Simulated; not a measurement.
**Cl₂H₂OSi: a barrier at many levels of theory**

How high is the barrier of this step (Si1–H4 formed, Si1–O5 tightened, H4–O5 broken), and how far do cheaper methods land from CCSD(T)?

Method: single points in def2-TZVPP on PBE0-D4/def2-TZVP structures; program: unnamed code, Gaussian basis.

Levels: SPW92, PBE-D4, BLYP-D4, r2SCAN-D4, B97M-V, PBE0-D4, B3LYP-D4, r2SCAN0-D4, BHLYP-D4, CAM-B3LYP-D4, wB97X-V, wB97M-V, B2PLYP, PBE-QIDH, RPA on PBE, Hartree-Fock, MP2, CCSD, CCSD(T). The reference is CCSD(T) at the basis limit, from triple and quadruple zeta. Zero-point energies come from PBE0-D4 vibrations.

Cores are frozen in the correlated methods. B3LYP uses VWN-RPA correlation. B2PLYP carries no dispersion term here.

42 further runs of the same task are left out: 42 set aside as unsound or not needed.

## 1. The three structures

Charge 0, multiplicity 1. The folders r, ts and p hold the start, the saddle and the end; their coordinates stand in the first inputs.

```tsv
pair	r (Å)	ts (Å)	p (Å)
Si1–H4	2.514	1.632	1.467
Si1–O5	2.092	1.831	1.621
H4–O5	0.970	1.282	2.489
```

## 2. SPW92/def2-TZVPP

r/in.yaml

```yaml
crystal:
  periodic: [false, false, false]
  atoms:
    - {symbol: Si, position_ang: [0.191065, -1.304807, 0.030497]}
    - {symbol: Cl, position_ang: [1.474945, -0.401655, -1.429209]}
    - {symbol: Cl, position_ang: [-1.723702, -0.856065, -0.822034]}
    - {symbol: H, position_ang: [-0.780040, 0.894078, 0.767187]}
    - {symbol: O, position_ang: [0.105893, 0.559692, 0.975245]}
    - {symbol: H, position_ang: [0.731841, 1.108657, 0.478415]}
basis:
  gaussian: {orbitals: def2-TZVPP}
hamiltonian: {xc: lda}
```

ts/in.yaml

```yaml
crystal:
  periodic: [false, false, false]
  atoms:
    - {symbol: Si, position_ang: [0.099337, -0.776442, 0.053872]}
    - {symbol: Cl, position_ang: [1.759804, -1.092093, -1.118316]}
    - {symbol: Cl, position_ang: [-1.504624, -0.732404, -1.257004]}
    - {symbol: H, position_ang: [-0.039013, 0.079471, 1.436795]}
    - {symbol: O, position_ang: [0.218868, 0.979239, 0.561376]}
    - {symbol: H, position_ang: [-0.534373, 1.542129, 0.323377]}
basis:
  gaussian: {orbitals: def2-TZVPP}
hamiltonian: {xc: lda}
```

p/in.yaml

```yaml
crystal:
  periodic: [false, false, false]
  atoms:
    - {symbol: Si, position_ang: [0.006052, -0.339126, 0.158642]}
    - {symbol: Cl, position_ang: [1.674181, -0.832085, -0.910003]}
    - {symbol: Cl, position_ang: [-1.616811, -0.901921, -0.944721]}
    - {symbol: H, position_ang: [0.007880, -1.052368, 1.440329]}
    - {symbol: O, position_ang: [-0.031393, 1.247394, 0.489280]}
    - {symbol: H, position_ang: [-0.039908, 1.878006, -0.233427]}
basis:
  gaussian: {orbitals: def2-TZVPP}
hamiltonian: {xc: lda}
```

One command serves all of them, each in its own folder.

On the command line:

```bash
$ dft run in.yaml --threads 2 --pin off --events-out ev --progress --plain --max-ram 4352MiB
```

After this run come: PBE-D4/def2-TZVPP; BLYP-D4/def2-TZVPP; r2SCAN-D4/def2-TZVPP; B97M-V/def2-TZVPP; PBE0-D4/def2-TZVPP; B3LYP-D4/def2-TZVPP; r2SCAN0-D4/def2-TZVPP; BHLYP-D4/def2-TZVPP; CAM-B3LYP-D4/def2-TZVPP; wB97X-V/def2-TZVPP; wB97M-V/def2-TZVPP; B2PLYP/def2-TZVPP; PBE-QIDH/def2-TZVPP; RPA on PBE/def2-TZVPP; CCSD(T)/def2-TZVPP; MP2/def2-QZVPP; Vibrations of the start structure; Vibrations of the end structure.

What does the calculation give? Wanted: barrier, CCSD(T)/CBS; reverse barrier, CCSD(T)/CBS; step energy, CCSD(T)/CBS; barrier with zero-point energy; step energy with zero-point energy; imaginary mode at the saddle; largest T1 diagnostic.

**Answer**, as computed:

```
                          quantity          value
              barrier, CCSD(T)/CBS   134.0 kJ/mol
      reverse barrier, CCSD(T)/CBS   339.3 kJ/mol
          step energy, CCSD(T)/CBS  -205.3 kJ/mol
    barrier with zero-point energy   120.3 kJ/mol
step energy with zero-point energy  -208.9 kJ/mol
      imaginary mode at the saddle     1525i cm⁻¹
             largest T1 diagnostic          0.013
```

Among the functionals wB97X-V lands nearest to CCSD(T)/CBS (+0.4 kJ/mol) and SPW92 farthest (-35.0 kJ/mol). By rung, the mean size of the error is: LDA 35.0, GGA 17.4, meta-GGA 17.5, hybrid 8.7, range-separated hybrid 3.7, double hybrid 2.1 kJ/mol. PBE-D4 gives a barrier 22.9 kJ/mol too low, outside chemical accuracy (1 kcal/mol, 4.2 kJ/mol). Every functional without exact exchange puts the barrier too low, the usual mark of self-interaction error, which favours the spread-out density of a saddle. The barrier rises with the share of exact exchange, from BLYP-D4 through B3LYP-D4 to BHLYP-D4 (-11.9, -0.8, +18.2 kJ/mol). Hartree-Fock, with no correlation, is off by +51.4 kJ/mol. Zero-point motion lowers the barrier by 13.7 kJ/mol. The restricted Hartree–Fock reference is unstable towards an unrestricted one at one or more of these structures.

Timing: 97 of the runs behind this (inputs of 3 to 6 atoms) took 0.15 to 72 s of wall time each (median 2.5 s), on 2 threads of Arm Neoverse V2. For example: CCSD(T)/def2-QZVPP (3 atoms), 1.1 s; B3LYP-D4/def2-TZVPP (5 runs, 3 to 6 atoms), 0.2 to 2.4 s each; CAM-B3LYP-D4/def2-TZVPP (5 runs, 3 to 6 atoms), 0.25 to 2.5 s each; wB97X-V/def2-TZVPP (4 runs, 3 to 6 atoms), 0.5 to 7 s each; MP2/def2-QZVPP (4 runs, 3 to 6 atoms), 3.4 to 12 s each; PBE0-D4/def2-TZVP vibrational analysis (5 runs, 3 to 6 atoms), 0.75 to 72 s each. This isn't a like-for-like benchmark. The hosts were shared with other jobs. The program was a development build.
